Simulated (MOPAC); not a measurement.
# One shape, several levels: C2H7FOSi2 (SMILES CO[Si]1(F)C[SiH2]1)

We compute a comparison of 5 runs (AM1, MNDO, PM3, PM6, PM7) of C2H7FOSi2. 

Program for the calculation: MOPAC 23.2.5.

## Step 1: The system as given

C2H7FOSi2: 13 atoms, total charge 0, spin state singlet. SMILES: `CO[Si]1(F)C[SiH2]1`. The shape comes from a force field and isn't a relaxed structure. This is one conformer, not always the lowest.

Bond lengths: C1–O2 1.392 Å, O2–Si3 1.685 Å, Si3–F4 1.498 Å, Si3–C5 1.762 Å, C5–Si6 1.787 Å, C1–H7 1.145 Å, C1–H8 1.073 Å, C1–H9 1.084 Å, C5–H10 1.089 Å, C5–H11 1.060 Å, Si6–H12 1.465 Å, Si6–H13 1.455 Å. Some angles: C1–O2–Si3 120.0°, O2–Si3–F4 110.8°, O2–Si3–C5 118.2°, F4–Si3–C5 115.0°, Si3–C5–Si6 105.8°, O2–C1–H7 109.2°, O2–C1–H8 110.9°, O2–C1–H9 113.6°, Si3–C5–H10 112.8°, Si3–C5–H11 111.5°. A long bond or contact: Si3–Si6 2.831 Å.

## Step 2: Energy and forces at AM1 (run 1)

calc.mop

```
AM1 DISP GRADIENTS BONDS 1SCF AUX(PRECISION=6) THREADS=1
gradient of C2H7FOSi2

C -0.525400 1 -1.337600 1 1.656500 1
O 0.407600 1 -1.332700 1 0.622900 1
Si -0.034700 1 -0.787300 1 -0.908800 1
F -1.524400 1 -0.674700 1 -1.023000 1
C 0.868500 1 0.553500 1 -1.608400 1
Si 0.532300 1 1.964500 1 -0.564900 1
H -0.895000 1 -0.268300 1 1.835100 1
H -1.383100 1 -1.926000 1 1.394400 1
H -0.115500 1 -1.648800 1 2.610000 1
H 1.939600 1 0.362600 1 -1.655200 1
H 0.574900 1 0.739600 1 -2.610300 1
H -0.857800 1 2.424800 1 -0.532600 1
H 1.033300 1 1.895800 1 0.799100 1
```

The run is started by

```console
$ mopac calc.mop
```

calc.out:

```text
MOPAC v23.2.5
AM1 CALCULATION RESULTS
[...]
           Empirical Formula: C2 H7 O Si2 F  =    13 atoms
      MOLECULAR POINT GROUP   :   C1
[...]
     SCF FIELD WAS ACHIEVED
[...]
                              SUM =        -89.79275 KCAL/MOL = FINAL HEAT OF FORMATION
          TOTAL ENERGY            =      -1325.13277 EV
          ELECTRONIC ENERGY       =      -4298.17917 EV
          CORE-CORE REPULSION     =       2973.04641 EV
          COSMO AREA              =        153.08 SQUARE ANGSTROMS
          COSMO VOLUME            =        156.14 CUBIC ANGSTROMS
          GRADIENT NORM           =        290.38258          =       80.53764 PER ATOM
          IONIZATION POTENTIAL    =          6.715328 EV
          HOMO LUMO ENERGIES (EV) =         -6.715 -2.053
          NO. OF FILLED LEVELS    =         18
          MOLECULAR WEIGHT        =        122.2461         POINT GROUP:  C1
[...]
 DIPOLE           X         Y         Z       TOTAL
 POINT-CHG.     0.098    -3.851    -1.236     4.046
 HYBRID        -1.281    -0.574     0.781     1.606
 SUM           -1.183    -4.426    -0.455     4.603
[...]
 * JOB ENDED NORMALLY *
[...]
```

It took 0.04 s on 1 thread of Arm Neoverse N1, shared host.

## Step 3: Energy and forces at MNDO (run 2)

c2h7fosi2.mop

```
MNDO 1SCF BONDS DISP GRADIENTS AUX(PRECISION=6) THREADS=1
C2H7FOSi2

C -0.525400 1 -1.337600 1 1.656500 1
O 0.407600 1 -1.332700 1 0.622900 1
Si -0.034700 1 -0.787300 1 -0.908800 1
F -1.524400 1 -0.674700 1 -1.023000 1
C 0.868500 1 0.553500 1 -1.608400 1
Si 0.532300 1 1.964500 1 -0.564900 1
H -0.895000 1 -0.268300 1 1.835100 1
H -1.383100 1 -1.926000 1 1.394400 1
H -0.115500 1 -1.648800 1 2.610000 1
H 1.939600 1 0.362600 1 -1.655200 1
H 0.574900 1 0.739600 1 -2.610300 1
H -0.857800 1 2.424800 1 -0.532600 1
H 1.033300 1 1.895800 1 0.799100 1
```

The run is started by

```console
$ mopac c2h7fosi2.mop
```

c2h7fosi2.out:

```text
MOPAC v23.2.5
MNDO CALCULATION RESULTS
[...]
           Empirical Formula: C2 H7 O Si2 F  =    13 atoms
      MOLECULAR POINT GROUP   :   C1
[...]
     SCF FIELD WAS ACHIEVED
[...]
                              SUM =        -66.55937 KCAL/MOL = FINAL HEAT OF FORMATION
          TOTAL ENERGY            =      -1330.90138 EV
          ELECTRONIC ENERGY       =      -4306.45740 EV
          CORE-CORE REPULSION     =       2975.55602 EV
          COSMO AREA              =        153.08 SQUARE ANGSTROMS
          COSMO VOLUME            =        156.14 CUBIC ANGSTROMS
          GRADIENT NORM           =        208.62344          =       57.86173 PER ATOM
          IONIZATION POTENTIAL    =          5.884563 EV
          HOMO LUMO ENERGIES (EV) =         -5.885 -1.599
          NO. OF FILLED LEVELS    =         18
          MOLECULAR WEIGHT        =        122.2461         POINT GROUP:  C1
[...]
 DIPOLE           X         Y         Z       TOTAL
 POINT-CHG.     1.787    -0.261    -2.011     2.703
 HYBRID        -1.891     0.091     1.754     2.581
 SUM           -0.105    -0.170    -0.257     0.325
[...]
 * JOB ENDED NORMALLY *
[...]
```

It took 0.04 s on 1 thread of Arm Neoverse N1, shared host.

## Step 4: Energy and forces at PM3 (run 3)

job.mop

```
DISP BONDS GRADIENTS 1SCF PM3 AUX(PRECISION=6) T=10M THREADS=1
C2H7FOSi2 gradient

C     -0.525400 +1    -1.337600 +1     1.656500 +1
O      0.407600 +1    -1.332700 +1     0.622900 +1
Si    -0.034700 +1    -0.787300 +1    -0.908800 +1
F     -1.524400 +1    -0.674700 +1    -1.023000 +1
C      0.868500 +1     0.553500 +1    -1.608400 +1
Si     0.532300 +1     1.964500 +1    -0.564900 +1
H     -0.895000 +1    -0.268300 +1     1.835100 +1
H     -1.383100 +1    -1.926000 +1     1.394400 +1
H     -0.115500 +1    -1.648800 +1     2.610000 +1
H      1.939600 +1     0.362600 +1    -1.655200 +1
H      0.574900 +1     0.739600 +1    -2.610300 +1
H     -0.857800 +1     2.424800 +1    -0.532600 +1
H      1.033300 +1     1.895800 +1     0.799100 +1
```

The run is started by

```console
$ mopac job.mop
```

job.out:

```text
MOPAC v23.2.5
PM3 CALCULATION RESULTS
[...]
           Empirical Formula: C2 H7 O Si2 F  =    13 atoms
      MOLECULAR POINT GROUP   :   C1
[...]
     SCF FIELD WAS ACHIEVED
[...]
                              SUM =       -113.02234 KCAL/MOL = FINAL HEAT OF FORMATION
          TOTAL ENERGY            =      -1224.74882 EV
          ELECTRONIC ENERGY       =      -3972.18963 EV
          CORE-CORE REPULSION     =       2747.44081 EV
          COSMO AREA              =        153.08 SQUARE ANGSTROMS
          COSMO VOLUME            =        156.14 CUBIC ANGSTROMS
          GRADIENT NORM           =        135.91562          =       37.69621 PER ATOM
          IONIZATION POTENTIAL    =          6.615965 EV
          HOMO LUMO ENERGIES (EV) =         -6.616 -1.903
          NO. OF FILLED LEVELS    =         18
          MOLECULAR WEIGHT        =        122.2461         POINT GROUP:  C1
[...]
 DIPOLE           X         Y         Z       TOTAL
 POINT-CHG.     0.855    -1.181    -2.116     2.569
 HYBRID        -1.990    -0.686     2.270     3.096
 SUM           -1.135    -1.866     0.154     2.190
[...]
 * JOB ENDED NORMALLY *
[...]
```

It took 0.04 s on 1 thread of Arm Neoverse N1, shared host.

Run 4 isn't shown in full; the table further down has it.

## Step 5: Energy and gradient at PM7 (run 5)

job.mop

```
PM7 1SCF DISP GRADIENTS BONDS AUX(PRECISION=9) THREADS=1
C2H7FOSi2, PM7

C -0.525400 1 -1.337600 1 1.656500 1
O 0.407600 1 -1.332700 1 0.622900 1
Si -0.034700 1 -0.787300 1 -0.908800 1
F -1.524400 1 -0.674700 1 -1.023000 1
C 0.868500 1 0.553500 1 -1.608400 1
Si 0.532300 1 1.964500 1 -0.564900 1
H -0.895000 1 -0.268300 1 1.835100 1
H -1.383100 1 -1.926000 1 1.394400 1
H -0.115500 1 -1.648800 1 2.610000 1
H 1.939600 1 0.362600 1 -1.655200 1
H 0.574900 1 0.739600 1 -2.610300 1
H -0.857800 1 2.424800 1 -0.532600 1
H 1.033300 1 1.895800 1 0.799100 1
```

The run is started by

```console
$ mopac job.mop
```

job.out:

```text
MOPAC v23.2.5
PM7 CALCULATION RESULTS
[...]
           Empirical Formula: C2 H7 O Si2 F  =    13 atoms
      MOLECULAR POINT GROUP   :   C1
[...]
     SCF FIELD WAS ACHIEVED
[...]
                              SUM =        -74.94992 KCAL/MOL = FINAL HEAT OF FORMATION
          TOTAL ENERGY            =      -1303.13834 EV
          ELECTRONIC ENERGY       =      -4254.75254 EV
          CORE-CORE REPULSION     =       2951.61420 EV
          COSMO AREA              =        153.08 SQUARE ANGSTROMS
          COSMO VOLUME            =        156.14 CUBIC ANGSTROMS
          GRADIENT NORM           =        183.87064          =       50.99654 PER ATOM
          IONIZATION POTENTIAL    =          7.589504 EV
          HOMO LUMO ENERGIES (EV) =         -7.590 -2.878
          NO. OF FILLED LEVELS    =         18
          MOLECULAR WEIGHT        =        122.2461         POINT GROUP:  C1
[...]
 DIPOLE           X         Y         Z       TOTAL
 POINT-CHG.     1.315     4.569     0.353     4.768
 HYBRID        -0.232    -0.019     0.035     0.235
 SUM            1.084     4.550     0.389     4.694
[...]
 * JOB ENDED NORMALLY *
[...]
```

Wall time 0.06 s (1 thread of Arm Neoverse N1, shared host).

## Step 6: Overview of the runs

| run | level | heat of formation (kcal/mol) | dipole moment (D) | HOMO energy (eV) | LUMO energy (eV) | wall time |
| --- | --- | --- | --- | --- | --- | --- |
| 1 | AM1 | -89.79 | 4.60 | -6.71 | -2.05 | 0.04 s |
| 2 | MNDO | -66.56 | 0.33 | -5.88 | -1.60 | 0.04 s |
| 3 | PM3 | -113.02 | 2.19 | -6.62 | -1.90 | 0.04 s |
| 4 | PM6 | -52.24 | 2.72 | -5.63 | -2.20 | 0.04 s |
| 5 | PM7 | -74.95 | 4.69 | -7.59 | -2.88 | 0.06 s |

## Step 7: Results

| quantity | value |
| --- | --- |
| run 5: total energy | -47.88945 Eh |
| run 5: dipole moment | 4.69 D |
| run 5: HOMO energy | -7.59 eV |
| run 5: LUMO energy | -2.88 eV |
| run 5: HOMO–LUMO gap | 4.71 eV |
| run 5: dispersion energy | -2.51 kJ/mol |
| run 5: heat of formation at this unrelaxed shape | -74.9 kcal/mol |
| run 5: largest force on an atom | 4.479 eV/Å |

**Reading.** The dipole moment runs from 0.33 D (MNDO) to 4.69 D (PM7). The HOMO–LUMO gap runs from 3.43 eV (PM6) to 4.71 eV (PM3). All runs together took 0.22 s, the longest 0.06 s.
